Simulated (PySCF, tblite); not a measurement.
# C₂H₁₀BHfNO₇Si, a fragment of a glass network (chain of 3): infrared bands, interaction energy and NMR shifts, part 4 of 4

tblite 0.8.0 and PySCF 2.14.0. Atoms count from 0, parts from 1. Earlier steps stand in the parts before.

### 8 Counterpoise and decomposition: minimum 2 of the search, PBE0-D3(BJ)/def2-SVP

Job settings and geometry (Å):

```
{"job": {"kind": "inter", "xc": "PBE0", "basis": "def2-SVP", "disp": "d3bj"}, "charge": 0, "multiplicity": 1, "parts": [{"atoms": "0-16", "charge": 0, "multiplicity": 1}, {"atoms": "17-22", "charge": 0, "multiplicity": 1}]}
O     -1.067390    -1.207599    -0.938579
B     -1.035889     0.289053    -1.435141
O     -1.622207     0.452760    -2.689580
O     -1.464128     1.128887    -0.438822
Si    -1.188658     1.134334     1.174202
O      0.164849     0.348585     1.494280
Hf     0.725716    -0.825756     0.053920
O      0.601507     0.434015    -1.549986
O      0.605478    -2.406835     1.097608
O      2.576931    -0.479433     0.321001
H     -1.320058    -1.783512    -1.674906
H     -1.106161     0.083046    -3.405146
H     -2.335529     0.480131     1.814859
H     -1.035257     2.561274     1.445395
H      0.791612     1.369104    -1.390454
H      0.129696    -2.155206     1.899928
H      2.668524    -0.109580     1.208429
C      3.401068    -3.395071    -0.281543
C      2.338232    -2.775215    -1.001485
N      1.476953    -2.333373    -1.625228
H      3.743967    -4.286033    -0.807185
H      4.213952    -2.679161    -0.170313
H      3.018008    -3.659723     0.704713
```

Level: PBE0-D3(BJ)/def2-SVP interaction energy, counterpoise and uncorrected, gas phase.

Output:

```text
part 1, own basis, geometry of the cluster
coarse grid: 74000 points
cycle   1  E = -891.8052987821  dE = -1.096e+01  |g| = 1.658e+00  |ddm| = 8.455e+00
cycle   2  E = -891.3834301402  dE =  4.219e-01  |g| = 2.237e+00  |ddm| = 3.649e+00
cycle   3  E = -892.3313637234  dE = -9.479e-01  |g| = 3.006e-01  |ddm| = 2.293e+00
cycle   4  E = -892.3484285320  dE = -1.706e-02  |g| = 9.942e-02  |ddm| = 3.263e-01
cycle   5  E = -892.3501740455  dE = -1.746e-03  |g| = 3.564e-02  |ddm| = 9.263e-02
cycle   6  E = -892.3504221703  dE = -2.481e-04  |g| = 7.587e-03  |ddm| = 3.376e-02
cycle   7  E = -892.3504315510  dE = -9.381e-06  |g| = 3.115e-03  |ddm| = 7.473e-03
final grid: 154568 points
cycle   8  E = -892.3504544149  dE =  3.358e-06  |g| = 5.324e-03  |ddm| = 6.888e-03
cycle   9  E = -892.3504424458  dE =  1.197e-05  |g| = 9.548e-03  |ddm| = 1.092e-02
cycle  10  E = -892.3504597682  dE = -1.732e-05  |g| = 5.450e-04  |ddm| = 7.042e-03
cycle  11  E = -892.3504598264  dE = -5.816e-08  |g| = 7.189e-05  |ddm| = 4.694e-04
cycle  12  E = -892.3504598274  dE = -1.067e-09  |g| = 1.454e-05  |ddm| = 7.094e-05
cycle  13  E = -892.3504598275  dE = -2.046e-11  |g| = 6.243e-06  |ddm| = 1.578e-05
converged SCF energy = -892.3504598275

part 2, own basis, geometry of the cluster
coarse grid: 5096 points
cycle   1  E = -132.4320156859  dE =  2.652e-01  |g| = 3.995e-01  |ddm| = 2.596e+00
cycle   2  E = -132.2942952757  dE =  1.377e-01  |g| = 8.829e-01  |ddm| = 1.031e+00
cycle   3  E = -132.4729991942  dE = -1.787e-01  |g| = 6.662e-02  |ddm| = 6.664e-01
cycle   4  E = -132.4740711308  dE = -1.072e-03  |g| = 2.115e-02  |ddm| = 8.139e-02
cycle   5  E = -132.4741771702  dE = -1.060e-04  |g| = 3.750e-03  |ddm| = 1.984e-02
cycle   6  E = -132.4741806740  dE = -3.504e-06  |g| = 6.314e-04  |ddm| = 4.341e-03
final grid: 49528 points
cycle   7  E = -132.4905688236  dE = -8.759e-06  |g| = 4.284e-03  |ddm| = 1.270e-02
cycle   8  E = -132.4905692561  dE = -4.325e-07  |g| = 4.142e-03  |ddm| = 7.223e-03
cycle   9  E = -132.4905735114  dE = -4.255e-06  |g| = 5.620e-04  |ddm| = 3.458e-03
cycle  10  E = -132.4905735783  dE = -6.692e-08  |g| = 1.699e-04  |ddm| = 4.999e-04
cycle  11  E = -132.4905735845  dE = -6.149e-09  |g| = 2.560e-05  |ddm| = 1.377e-04
cycle  12  E = -132.4905735847  dE = -1.692e-10  |g| = 2.943e-06  |ddm| = 2.933e-05
converged SCF energy = -132.4905735847

part 1, own basis, relaxed alone: E = -892.3661074292 (as before)

part 2, own basis, relaxed alone: E = -132.4910746970 (as before)

cluster
final grid: 204096 points
cycle   1  E = -1024.8561149458  dE = -4.096e-02  |g| = 2.113e-01  |ddm| = 1.055e+00
cycle   2  E = -1024.8193849828  dE =  3.673e-02  |g| = 4.619e-01  |ddm| = 4.932e-01
cycle   3  E = -1024.8657400493  dE = -4.636e-02  |g| = 3.245e-02  |ddm| = 3.378e-01
cycle   4  E = -1024.8659472118  dE = -2.072e-04  |g| = 9.697e-03  |ddm| = 3.416e-02
cycle   5  E = -1024.8659630731  dE = -1.586e-05  |g| = 4.020e-03  |ddm| = 1.036e-02
cycle   6  E = -1024.8659659721  dE = -2.899e-06  |g| = 1.052e-03  |ddm| = 3.834e-03
cycle   7  E = -1024.8659662008  dE = -2.286e-07  |g| = 3.270e-04  |ddm| = 1.226e-03
cycle   8  E = -1024.8659662213  dE = -2.056e-08  |g| = 8.659e-05  |ddm| = 2.967e-04
cycle   9  E = -1024.8659662228  dE = -1.448e-09  |g| = 3.208e-05  |ddm| = 9.952e-05
cycle  10  E = -1024.8659662230  dE = -1.983e-10  |g| = 1.193e-05  |ddm| = 3.440e-05
converged SCF energy = -1024.8659662230

part 1 in the basis of the cluster
final grid: 204096 points
cycle   1  E = -892.3537805502  dE = -3.304e-03  |g| = 6.006e-03  |ddm| = 5.969e-01
cycle   2  E = -892.3537839602  dE = -3.410e-06  |g| = 6.931e-03  |ddm| = 2.693e-02
cycle   3  E = -892.3537923565  dE = -8.396e-06  |g| = 1.568e-03  |ddm| = 6.671e-03
cycle   4  E = -892.3537927613  dE = -4.047e-07  |g| = 6.993e-04  |ddm| = 1.991e-03
cycle   5  E = -892.3537928619  dE = -1.006e-07  |g| = 1.328e-04  |ddm| = 6.863e-04
cycle   6  E = -892.3537928651  dE = -3.245e-09  |g| = 3.218e-05  |ddm| = 1.263e-04
cycle   7  E = -892.3537928653  dE = -1.683e-10  |g| = 1.403e-05  |ddm| = 3.392e-05
converged SCF energy = -892.3537928653

part 2 in the basis of the cluster
final grid: 204096 points
cycle   1  E = -132.4940733929  dE = -3.508e-03  |g| = 1.256e-02  |ddm| = 5.769e-01
cycle   2  E = -132.4940529685  dE =  2.042e-05  |g| = 1.920e-02  |ddm| = 4.342e-02
cycle   3  E = -132.4941292210  dE = -7.625e-05  |g| = 5.510e-03  |ddm| = 1.732e-02
cycle   4  E = -132.4941358985  dE = -6.677e-06  |g| = 1.127e-03  |ddm| = 4.843e-03
cycle   5  E = -132.4941362540  dE = -3.555e-07  |g| = 4.880e-05  |ddm| = 1.597e-03
cycle   6  E = -132.4941362546  dE = -5.482e-10  |g| = 1.341e-05  |ddm| = 8.093e-05
converged SCF energy = -132.4941362546

Interaction energy (kcal/mol)
  counterpoise      -14.834
  uncorrected       -19.156
  dispersion part    -3.516
  deformation        10.151
  binding            -4.684

Decomposition of the uncorrected value (kcal/mol)
  electrostatic     -36.400
  Pauli              52.646
  orbital           -31.885
  dispersion         -3.516

Charge of each part in the cluster: -0.050 0.050
```

Wall time 1.8 min (1 thread of Arm Neoverse V1, shared host); peak memory 1 GiB.

Counterpoise interaction energy: -14.83 kcal/mol.

### 9 Comparing the runs

Energies in kcal/mol, with wall time:

```tsv
run	counterpoise	BSSE	electrostatic	Pauli	orbital	dispersion	time
PBE0-D3(BJ)/def2-SVP	-13.96	4.23	-35.75	55.77	-34.82	-3.39	2.2 min
PBE-D3(BJ)/cc-pVDZ Hf:def2-SVP	-11.91	4.75	-35.46	58.14	-35.85	-3.49	3.2 min
X3LYP-D3(BJ)/6-31G Hf:def2-SVP	-14.05	5.36	-34.16	55.13	-33.54	-6.84	82 s
minimum 2 of the search, PBE0-D3(BJ)/def2-SVP	-14.83	4.32	-36.40	52.65	-31.89	-3.52	1.8 min
```

### 10 Summary of results

The summary covers parts 1 to 4.

| quantity | value |
| --- | --- |
| binding energy (GFN2-xTB) | -26.71 kcal/mol |
| strongest single infrared mode (GFN2-xTB) | 1018 cm⁻¹ |
| interaction energy, counterpoise (PBE0-D3(BJ)/def2-SVP) | -13.96 kcal/mol |
| superposition error | 4.23 kcal/mol |
| binding energy (with deformation) | -7.95 kcal/mol |
| ΔG of binding, 298 K, 1 atm (xTB thermal terms) | +3.8 kcal/mol |
| ¹³C shifts against TMS (PBE0/def2-SVP+pcSseg-1) | 145.2, 5.6 ppm |
| ¹H shifts against TMS (PBE0/def2-SVP+pcSseg-1) | 5.05, 5.02, 4.68, 4.68, 3.12, 3.06, 3.06, 2.70, 2.24, 1.54 ppm |
| ¹⁷O shifts against H2O (PBE0/def2-SVP+pcSseg-1) | 241.5, 216.1, 213.3, 140.2, 137.8, 119.3, 74.1 ppm |
| ¹¹B shifts against BF3·OEt2 (PBE0/def2-SVP+pcSseg-1) | -0.7 ppm |
| ²⁹Si shifts against TMS (PBE0/def2-SVP+pcSseg-1) | -42.7 ppm |
| ¹⁵N shifts against NH3 (PBE0/def2-SVP+pcSseg-1) | 277.7 ppm |
| largest proton shift on binding | H16, -1.43 ppm |
| range of the interaction energy over the runs of this table | -14.83 to -11.91 kcal/mol |

In words: On relaxing, metal atoms bound new neighbours (Hf6–N19). At its xTB geometry the search ends with the contact Hf6···N19 (bond, 2.33 Å); 4 starts can't prove it the lowest minimum. No mode is imaginary at GFN2-xTB; the softest lies at 28 cm⁻¹. Of the attraction, electrostatic 48 %, orbital 47 %, dispersion 5 %; Pauli repulsion takes back 55.77 kcal/mol. The terms sum to the uncorrected energy, so the orbital term holds the superposition error. The superposition error is 30 % of the corrected value, so this basis is small for the task. With harmonic xTB thermal terms the free energy of binding in the gas phase is about +3.8 kcal/mol; soft modes make that rough. The geometry is that of tight binding, not a minimum at this level, so the binding values are rough. On binding (GIAO PBE0/pcSseg-1 Hf:def2-SVP NMR shielding, core potentials from Rb on, gas phase), H16 moves most among the protons, 1.43 ppm upfield. The interaction energy runs from -14.83 (minimum 2 of the search, PBE0-D3(BJ)/def2-SVP) to -11.91 kcal/mol (PBE-D3(BJ)/cc-pVDZ Hf:def2-SVP). Tight-binding geometries are rough for metal atoms; that holds for every run here that uses one unrelaxed. Outside the core-level steps, atoms from Rb on carry core potentials, lighter ones are non-relativistic, and spin-orbit coupling is left out. Spin-orbit coupling is left out, which matters for shieldings and couplings at and beside the heavy atoms. A capped cluster stands for the solid here, so long-range fields and strain are missing, and bands or shifts of the capping hydrogens have no counterpart in it.
